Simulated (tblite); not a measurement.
# C3H7N (SMILES C=NCC): GFN2-xTB

What is the electronic atomisation energy of C3H7N at GFN2-xTB? Input form: a Python script.

Program for the calculation: tblite 0.8.0.

15 further runs of the same task are left out: 15 set aside as unsound or not needed.

## (1) The molecule

The species is C3H7N (11 atoms), meant as a singlet with charge 0. As SMILES, `C=NCC`. The shape was relaxed beforehand at GFN2-xTB. This is one conformer, not always the lowest.

Bond lengths: C1–N2 1.249 Å, N2–C3 1.432 Å, C3–C4 1.527 Å, C1–H5 1.080 Å, C1–H6 1.098 Å, C3–H7 1.104 Å, C3–H8 1.095 Å, C4–H9 1.088 Å, C4–H10 1.086 Å, C4–H11 1.087 Å. Some angles: C1–N2–C3 120.6°, N2–C3–C4 109.4°, N2–C1–H5 118.6°, N2–C1–H6 124.5°, N2–C3–H7 112.5°, N2–C3–H8 106.7°, C4–C3–H7 110.4°, C4–C3–H8 109.0°, C3–C4–H9 110.2°, C3–C4–H10 109.7°.

## (2) The harmonic vibrations at GFN2-xTB

molecule.xyz

```xyz
11

C     -0.769258     1.737320     0.337360
N     -0.694305     0.715297    -0.376644
C     -0.300282    -0.540877     0.187384
C      0.930286    -1.064618    -0.548699
H     -1.063954     2.669263    -0.122528
H     -0.560502     1.758804     1.414970
H     -0.099502    -0.472415     1.270439
H     -1.133297    -1.233001     0.027768
H      1.777773    -0.403672    -0.381786
H      0.729152    -1.106382    -1.615392
H      1.183881    -2.059729    -0.192859
```

calc.py

```python
import json
import numpy as np
from tblite.interface import Calculator
from tblite.interface import symbols_to_numbers
from ase.data import atomic_masses

symbols = list(map(str, np.loadtxt("molecule.xyz", skiprows=2, usecols=0, dtype=str, ndmin=1)))
numbers = np.array(symbols_to_numbers(symbols))
positions = np.loadtxt("molecule.xyz", skiprows=2, usecols=(1, 2, 3), ndmin=2) / 0.529177210903

calculator = Calculator("GFN2-xTB", numbers, positions, charge=0, uhf=0)
calculator.set("verbosity", 0)
calculator.set("accuracy", 0.01)
wfn = calculator.singlepoint()
h = 0.005  # bohr
n = positions.size
H, D = np.zeros((n, n)), np.zeros((n, 3))
for a in range(n):
    g, d = [], []
    for sign in (1, -1):
        x = positions.ravel().copy()
        x[a] += sign * h
        calculator.update(x.reshape(-1, 3))
        y = calculator.singlepoint()
        g.append(y.get('gradient').ravel())
        d.append(y.get('dipole'))
    H[a], D[a] = (g[0] - g[1]) / (2 * h), (d[0] - d[1]) / (2 * h)
mass = np.repeat(atomic_masses[numbers], 3)
H = (H + H.T) / 2 / np.sqrt(np.outer(mass, mass))
# project out translations and rotations
com = positions - atomic_masses[numbers] @ positions / atomic_masses[numbers].sum()
T = [np.tile(v, len(numbers)) for v in np.eye(3)] + [np.cross(com, v).ravel() for v in np.eye(3)]
U, sv, _ = np.linalg.svd((np.array(T) * np.sqrt(mass)).T)
Q = U[:, (sv > 1e-3 * sv.max()).sum():]
w, V = np.linalg.eigh(Q.T @ H @ Q)
freq = np.sign(w) * np.sqrt(np.abs(w)) * 5140.487
inten = (((Q @ V).T / np.sqrt(mass)) @ D) ** 2
inten = inten.sum(axis=1) * 974.88
print(f"E = {wfn.get('energy'):.8f} Eh, max gradient {np.abs(wfn.get('gradient')).max():.2e} Eh/bohr")
print("mode   frequency/cm^-1   IR/(km/mol)")
for i, (v, s) in enumerate(zip(freq, inten), 1):
    print(f"{i:4d} {v:14.2f} {s:14.3f}")
zpe = freq[freq > 0].sum() / 2 / 219474.63
print(f"imaginary modes: {(freq < -10).sum()}, zero-point energy {zpe:.6f} Eh = {zpe * 2625.4996:.4f} kJ/mol")
out = {k: np.asarray(wfn.get(k)).tolist() for k in ("energy", "gradient", "charges", "dipole", "orbital-energies", "orbital-occupations")}
out.update(symbols=symbols, positions=(positions * 0.529177210903).tolist(), frequencies=freq.tolist(), intensities=inten.tolist(), zpe=zpe)
json.dump(out, open("results.json", "w"))
```

On the command line:

```sh
python calc.py
```

What it wrote:

```text
E = -12.87599429 Eh, max gradient 2.23e-05 Eh/bohr
mode   frequency/cm^-1   IR/(km/mol)
   1          98.52          9.095
   2         206.06          0.522
   3         338.35          5.418
   4         459.10          4.478
   5         700.94          1.597
   6         841.41          5.976
   7         911.95          8.513
   8         986.77          7.728
   9        1076.40          3.884
  10        1080.62          0.315
  11        1109.39          6.808
  12        1202.68         28.909
  13        1243.74          3.987
  14        1323.76          7.439
  15        1398.98          3.201
  16        1423.14          3.262
  17        1463.82          2.651
  18        1485.16          3.120
  19        1498.23          2.822
  20        1762.06         27.648
  21        2824.30         59.051
  22        2849.36        158.553
  23        2943.17         28.629
  24        3036.75         35.025
  25        3041.07         31.938
  26        3054.57         22.187
  27        3072.35         34.769
imaginary modes: 0, zero-point energy 0.094390 Eh = 247.8222 kJ/mol
```

Wall time 0.54 s (1 thread of Intel Xeon at 2.50GHz (Skylake/Cascade Lake), shared host).

## (3) The C atom: a single-point energy at GFN2-xTB

molecule.xyz

```xyz
1
start geometry
C      0.000000     0.000000     0.000000
```

run.py

```python
# GFN2-xTB single point
import json
import numpy as np
from tblite.interface import Calculator
from tblite.interface import symbols_to_numbers

symbols = list(map(str, np.loadtxt("molecule.xyz", skiprows=2, usecols=0, dtype=str, ndmin=1)))
numbers = np.array(symbols_to_numbers(symbols))
positions = np.loadtxt("molecule.xyz", skiprows=2, usecols=(1, 2, 3), ndmin=2) / 0.529177210903

calc = Calculator("GFN2-xTB", numbers, positions, charge=0, uhf=2)
calc.set("accuracy", 0.1)
calc.add("spin-polarization", 1.0)
res = calc.singlepoint()

print(f"total energy: {res.get('energy') * 27.211386:.8f} eV")
eps = np.atleast_2d(res.get("orbital-energies")) * 27.211386
occ = np.atleast_2d(res.get("orbital-occupations"))
filled = occ.sum(axis=0) if eps.shape[0] == 1 else occ[0]
homo = np.nonzero(filled > 0.5)[0].max()
print("  MO   occupation   energy/eV")
for i in range(max(0, homo - 4), min(eps.shape[1], homo + 5)):
    print(f"{i + 1:4d} {filled[i]:10.4f} {eps[0, i]:12.4f}")
mu = res.get("dipole") * 2.541746
print(f"|mu|: {np.linalg.norm(mu):.4f} D, components " + " ".join(f"{c:.4f}" for c in mu))
q = res.get("charges")
print("Charges:", " ".join(f"{s}{i + 1}={c:+.4f}" for i, (s, c) in enumerate(zip(symbols, q))))
out = {k: np.asarray(res.get(k)).tolist() for k in ("energy", "gradient", "charges", "dipole", "orbital-energies", "orbital-occupations")}
out.update(symbols=symbols, positions=(positions * 0.529177210903).tolist())
json.dump(out, open("results.json", "w"))
```

Run the same way, it converges to -1.83865 Eh (log not shown).

## (4) The H atom: a single-point energy at GFN2-xTB

job.py

```python
import json
import numpy as np
from tblite.interface import Calculator
from tblite.interface import symbols_to_numbers

geometry = """
H      0.000000     0.000000     0.000000
"""
lines = [l.split() for l in geometry.strip().splitlines()]
symbols = [l[0] for l in lines]
numbers = np.array(symbols_to_numbers(symbols))
positions = np.array([l[1:4] for l in lines], float) / 0.52917721

tb = Calculator("GFN2-xTB", numbers, positions, charge=0, uhf=1)
tb.set("verbosity", 0)
tb.set("accuracy", 0.1)
tb.add("spin-polarization", 1.0)
res = tb.singlepoint()

print(f"Total energy: {res.get('energy') * 27.211386:.8f} eV")
eps = np.atleast_2d(res.get("orbital-energies")) * 27.211386
occ = np.atleast_2d(res.get("orbital-occupations"))
filled = occ.sum(axis=0) if eps.shape[0] == 1 else occ[0]
homo = np.nonzero(filled > 0.5)[0].max()
print(f"HOMO {eps[0, homo]:.4f} eV")
if homo + 1 < eps.shape[1]:
    print(f"LUMO {eps[0, homo + 1]:.4f} eV, gap {eps[0, homo + 1] - eps[0, homo]:.4f} eV")
mu = res.get("dipole") * 2.541746
print(f"Dipole moment: {np.linalg.norm(mu):.4f} D, components " + " ".join(f"{c:.4f}" for c in mu))
q = res.get("charges")
print("Charges:", " ".join(f"{s}{i + 1}={c:+.4f}" for i, (s, c) in enumerate(zip(symbols, q))))
out = {k: np.asarray(res.get(k)).tolist() for k in ("energy", "gradient", "charges", "dipole", "orbital-energies", "orbital-occupations")}
out.update(symbols=symbols, positions=(positions * 0.529177210903).tolist())
json.dump(out, open("results.json", "w"))
```

On the command line:

```sh
python job.py
```

What it wrote:

```text
Total energy: -11.68171913 eV
HOMO -12.6562 eV
Dipole moment: 0.0000 D, components 0.0000 0.0000 0.0000
Charges: H1=+0.0000
```

It took 0.27 s on 1 thread of Intel Xeon at 2.50GHz (Skylake/Cascade Lake), shared host.

## (5) The N atom: a single-point energy at GFN2-xTB

script.py

```python
# GFN2-xTB single point
import json
import numpy as np
from tblite.interface import Calculator

symbols = ["N"]
numbers = np.array([7])
positions = np.array([  # bohr
    [0.000000, 0.000000, 0.000000],
])

calculator = Calculator("GFN2-xTB", numbers, positions, charge=0, uhf=3)
calculator.set("verbosity", 0)
calculator.set("accuracy", 0.1)
calculator.add("spin-polarization", 1.0)
wfn = calculator.singlepoint()

print(f"total energy: {wfn.get('energy') * 2625.4996:.8f} kJ/mol")
eps = np.atleast_2d(wfn.get("orbital-energies")) * 27.211386
occ = np.atleast_2d(wfn.get("orbital-occupations"))
filled = occ.sum(axis=0) if eps.shape[0] == 1 else occ[0]
homo = np.nonzero(filled > 0.5)[0].max()
print("  MO   occupation   energy/eV")
for i in range(max(0, homo - 4), min(eps.shape[1], homo + 5)):
    print(f"{i + 1:4d} {filled[i]:10.4f} {eps[0, i]:12.4f}")
mu = wfn.get("dipole") * 2.541746
print(f"|mu|: {np.linalg.norm(mu):.4f} D, components " + " ".join(f"{c:.4f}" for c in mu))
q = wfn.get("charges")
print("Charges:", " ".join(f"{s}{i + 1}={c:+.4f}" for i, (s, c) in enumerate(zip(symbols, q))))
out = {k: np.asarray(wfn.get(k)).tolist() for k in ("energy", "gradient", "charges", "dipole", "orbital-energies", "orbital-occupations")}
out.update(symbols=symbols, positions=(positions * 0.529177210903).tolist())
json.dump(out, open("results.json", "w"))
```

Run the same way, it converges to -2.72035 Eh (log not shown).

## (6) Results

At GFN2-xTB:

```
                                     quantity         value
                       molecule: total energy  -12.87599 Eh
                      molecule: dipole moment        1.35 D
                        molecule: HOMO energy     -10.14 eV
                        molecule: LUMO energy      -6.47 eV
                      molecule: HOMO–LUMO gap       3.67 eV
           molecule: largest force on an atom    0.001 eV/Å
         molecule: lowest harmonic wavenumber       99 cm⁻¹
        molecule: highest harmonic wavenumber     3072 cm⁻¹
                  molecule: zero-point energy  247.8 kJ/mol
                         C atom: total energy   -1.83865 Eh
                        C atom: dipole moment        0.00 D
C atom: HOMO energy (as the program lists it)     -14.11 eV
             C atom: largest force on an atom    0.000 eV/Å
                         H atom: total energy   -0.42930 Eh
                        H atom: dipole moment        0.00 D
H atom: HOMO energy (as the program lists it)     -12.66 eV
             H atom: largest force on an atom    0.000 eV/Å
                         N atom: total energy   -2.72035 Eh
                        N atom: dipole moment        0.00 D
N atom: HOMO energy (as the program lists it)     -14.75 eV
             N atom: largest force on an atom    0.000 eV/Å
                electronic atomisation energy     44.481 eV
```

**Reading.** Taking the molecule apart into free atoms costs 44.48 eV (4292 kJ/mol), before zero-point energy and without spin-orbit coupling. Tight-binding and semi-empirical models aren't fitted to free atoms, so this value can be far from the true one. All 27 modes (molecule) are real, so the shape is a minimum at this level. Mulliken charges (molecule) run from -0.20 on N2 to +0.05 on H10.
